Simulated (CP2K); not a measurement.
# PBE/TZV2P-MOLOPT-PBE-GTH (core potential) run of GaCl (SMILES [Cl][Ga])

Aim: the vertical singlet–triplet gap of GaCl at PBE/TZV2P-MOLOPT-PBE-GTH (core potential), from 2 runs. 

Program for the calculation: CP2K 2026.2.

11 further runs of the same task are left out: 8 that didn't finish, 3 set aside as unsound or not needed.

## 1. The structure to begin with

The species is GaCl (2 atoms), meant as a singlet with charge 0. SMILES: `[Cl][Ga]`. The shape is that of a PBE0-D4/def2-TZVP optimisation.

Bond lengths: Cl1–Ga2 2.216 Å.

## 2. A single-point energy at PBE/TZV2P-MOLOPT-PBE-GTH (core potential)

mol.inp reads:

```
&GLOBAL
   PROJECT mol
   RUN_TYPE ENERGY
   PRINT_LEVEL MEDIUM
&END GLOBAL
&FORCE_EVAL
   METHOD Quickstep
   &DFT
      BASIS_SET_FILE_NAME BASIS_MOLOPT_UZH
      POTENTIAL_FILE_NAME POTENTIAL_UZH
      &QS
         METHOD GPW
         EPS_DEFAULT 1.0E-10
      &END QS
      &MGRID
         CUTOFF 400
         REL_CUTOFF 50
         NGRIDS 4
      &END MGRID
      &POISSON
         PERIODIC NONE
         POISSON_SOLVER MULTIPOLE
      &END POISSON
      &SCF
         SCF_GUESS ATOMIC
         EPS_SCF 1.0E-06
         MAX_SCF 80
         ADDED_MOS 5
         &DIAGONALIZATION
            ALGORITHM STANDARD
         &END DIAGONALIZATION
         &MIXING
            METHOD DIRECT_P_MIXING
            ALPHA 0.4
         &END MIXING
      &END SCF
      &XC
         &XC_FUNCTIONAL PBE
         &END XC_FUNCTIONAL
      &END XC
      &PRINT
         &MOMENTS
            PERIODIC F
            REFERENCE COM
            MAX_MOMENT 1
         &END MOMENTS
         &MO ON
            ENERGIES T
            OCCUPATION_NUMBERS T
            NDIGITS 6
            &EACH
               QS_SCF 0
            &END EACH
            ADD_LAST NUMERIC
         &END MO
         &HIRSHFELD OFF
         &END HIRSHFELD
      &END PRINT
   &END DFT
   &SUBSYS
      &CELL
         ABC 7 7 9.2
         PERIODIC NONE
      &END CELL
      &COORD
         Cl     3.500000     3.500000     3.492140
         Ga     3.500000     3.500000     5.707860
      &END COORD
      &KIND Cl
         BASIS_SET TZV2P-MOLOPT-PBE-GTH-q7
         POTENTIAL GTH-PBE-q7
      &END KIND
      &KIND Ga
         BASIS_SET TZV2P-MOLOPT-PBE-GTH-q13
         POTENTIAL GTH-PBE-q13
      &END KIND
   &END SUBSYS
&END FORCE_EVAL
```

The run is started by

```console
$ OMP_NUM_THREADS=1 cp2k.psmp -i mol.inp > mol.out 2>&1
```

Standard output, cut to the lines that bear on the results:

```text
CP2K| version string:                                       CP2K version 2026.2
[...]
 GLOBAL| Method name                                                        CP2K
[...]
 GLOBAL| Run type                                                         ENERGY
[...]
 DFT| Spin restricted Kohn-Sham (RKS) calculation                            RKS
 DFT| Multiplicity                                                             1
[...]
 DFT| Charge                                                                   0
[...]
 FUNCTIONAL| PBE:
 QS| Method:                                                                 GPW
[...]
 QS| Density cutoff [a.u.]:                                                200.0
[...]
 QS| Relative density cutoff [a.u.]:                                        25.0
[...]
                             - Atoms:                                          2
[...]
                             - Spherical basis functions:                     70
[...]
 Number of electrons:                                                         20
[...]
     1 P_Mix/Diag. 0.40E+00    0.7     0.38470808       -89.5070562242 -8.95E+01
[...]
    12 DIIS/Diag.  0.49E-06    0.8     0.00000036       -89.5936911070 -4.86E-12
  *** SCF run converged in    12 steps ***
[...]
  Overlap energy of the core charge distribution:               0.00000000122897
  Self energy of the core charge distribution:               -130.99555769000926
  Core Hamiltonian energy:                                     36.87075004354601
  Hartree energy:                                              17.55670500285724
  Exchange-correlation energy:                                -13.02558846465912
  Total energy:                                               -89.59369110703615
[...]
                     Mulliken Population Analysis
 #  Atom  Element  Kind  Atomic population                           Net charge
       1     Cl       1          7.380802                             -0.380802
       2     Ga       2         12.619198                              0.380802
 # Total charge                             20.000000                  0.000000
[...]
  Dipole moment [Debye]
    X=  0.7586215E-09 Y=  0.7586267E-09 Z=  0.2389320E+01  Total=      2.3893196
 ENERGY| Total FORCE_EVAL ( QS ) energy [hartree]            -89.593691107036150
[...]
```

Run time: 9.9 s. Hardware: 1 thread of Arm Neoverse V1, shared host; peak memory 0.47 GiB.

## 3. The triplet at the same level

gas.inp reads:

```
&FORCE_EVAL
  METHOD QS
  &DFT
    BASIS_SET_FILE_NAME BASIS_MOLOPT_UZH
    POTENTIAL_FILE_NAME POTENTIAL_UZH
    MULTIPLICITY 3
    UNRESTRICTED_KOHN_SHAM T
    &QS
      METHOD GPW
      EPS_DEFAULT 1.0E-10
    &END QS
    &MGRID
      CUTOFF 400
      REL_CUTOFF 50
      NGRIDS 4
    &END MGRID
    &POISSON
      PERIODIC NONE
      POISSON_SOLVER MULTIPOLE
    &END POISSON
    &SCF
      SCF_GUESS ATOMIC
      EPS_SCF 1.0E-06
      MAX_SCF 40
      &OT
        MINIMIZER CG
        PRECONDITIONER FULL_SINGLE_INVERSE
        LINESEARCH 3PNT
      &END OT
      &OUTER_SCF
        EPS_SCF 1.0E-06
        MAX_SCF 10
      &END OUTER_SCF
    &END SCF
    &XC
      &XC_FUNCTIONAL PBE
      &END XC_FUNCTIONAL
    &END XC
    &PRINT
      &MOMENTS
        PERIODIC F
        REFERENCE COM
        MAX_MOMENT 1
      &END MOMENTS
      &MO_CUBES
        NLUMO 3
        NHOMO -1
        WRITE_CUBE F
      &END MO_CUBES
      &HIRSHFELD OFF
      &END HIRSHFELD
    &END PRINT
  &END DFT
  &SUBSYS
    &CELL
      ABC 7 7 9.2
      PERIODIC NONE
    &END CELL
    &COORD
      UNIT bohr
      Cl     0.0000000     0.0000000    -0.0445219
      Ga     0.0000000     0.0000000     4.1425820
    &END COORD
    &TOPOLOGY
      &CENTER_COORDINATES
      &END CENTER_COORDINATES
    &END TOPOLOGY
    &KIND Cl
      BASIS_SET TZV2P-MOLOPT-PBE-GTH-q7
      POTENTIAL GTH-PBE-q7
    &END KIND
    &KIND Ga
      BASIS_SET TZV2P-MOLOPT-PBE-GTH-q13
      POTENTIAL GTH-PBE-q13
    &END KIND
  &END SUBSYS
&END FORCE_EVAL
&GLOBAL
  PROJECT_NAME gas
  RUN_TYPE ENERGY
  PRINT_LEVEL MEDIUM
&END GLOBAL
```

The run is started by

```console
$ OMP_NUM_THREADS=1 cp2k.psmp -i gas.inp -o gas.out
```

Standard output, cut to the lines that bear on the results:

```text
CP2K| version string:                                       CP2K version 2026.2
[...]
 GLOBAL| Method name                                                        CP2K
[...]
 GLOBAL| Run type                                                         ENERGY
[...]
 DFT| Spin unrestricted (spin-polarized) Kohn-Sham calculation               UKS
 DFT| Multiplicity                                                             3
[...]
 DFT| Charge                                                                   0
[...]
 FUNCTIONAL| PBE:
 QS| Method:                                                                 GPW
[...]
 QS| Density cutoff [a.u.]:                                                200.0
[...]
 QS| Relative density cutoff [a.u.]:                                        25.0
[...]
                             - Atoms:                                          2
[...]
                             - Spherical basis functions:                     70
[...]
 Number of electrons:                                                         11
[...]
     1 OT CG       0.64E-01    1.1     0.08079637       -88.7825680683 -8.88E+01
[...]
    20 OT CG       0.11E+00    1.1     0.00000096       -89.4598658292 -2.88E-10
  *** SCF run converged in    20 steps ***
[...]
  Overlap energy of the core charge distribution:               0.00000000122897
  Self energy of the core charge distribution:               -130.99555769000926
  Core Hamiltonian energy:                                     36.87685493311879
  Hartree energy:                                              17.66114901464672
  Exchange-correlation energy:                                -13.00231208817519
  Total energy:                                               -89.45986582918995
[...]
                     Mulliken Population Analysis
 #  Atom  Element  Kind  Atomic population (alpha,beta) Net charge  Spin moment
       1     Cl       1         3.795430     3.456302    -0.251733     0.339128
       2     Ga       2         7.204570     5.543698     0.251733     1.660872
 # Total charge and spin       11.000000     9.000000    -0.000000     2.000000
[...]
  Dipole moment [Debye]
    X= -0.7750652E-05 Y= -0.2500941E-05 Z=  0.1278363E+01  Total=      1.2783631
[...]
 HOMO - LUMO gap [eV] :    1.517859
 ENERGY| Total FORCE_EVAL ( QS ) energy [hartree]            -89.459865829189951
[...]
```

Run time: 2.3 min. Hardware: 1 thread of Arm Neoverse V1, shared host; peak memory 0.58 GiB.

## 4. What came out

Level: PBE/TZV2P-MOLOPT-PBE-GTH (core potential).

```
                                        quantity         value
                           singlet: total energy  -89.59369 Eh
                          singlet: dipole moment        2.39 D
                            singlet: HOMO energy      -6.44 eV
                            singlet: LUMO energy      -2.29 eV
                          singlet: HOMO–LUMO gap       4.14 eV
                           triplet: total energy  -89.45987 Eh
                          triplet: dipole moment        1.28 D
     triplet: HOMO energy (highest over α and β)      -3.11 eV
                                   triplet: ⟨S²⟩         2.003
vertical energy of the triplet above the singlet      3.642 eV
```

**Reading.** At this shape the triplet lies 3.64 eV (84 kcal/mol) above the singlet.
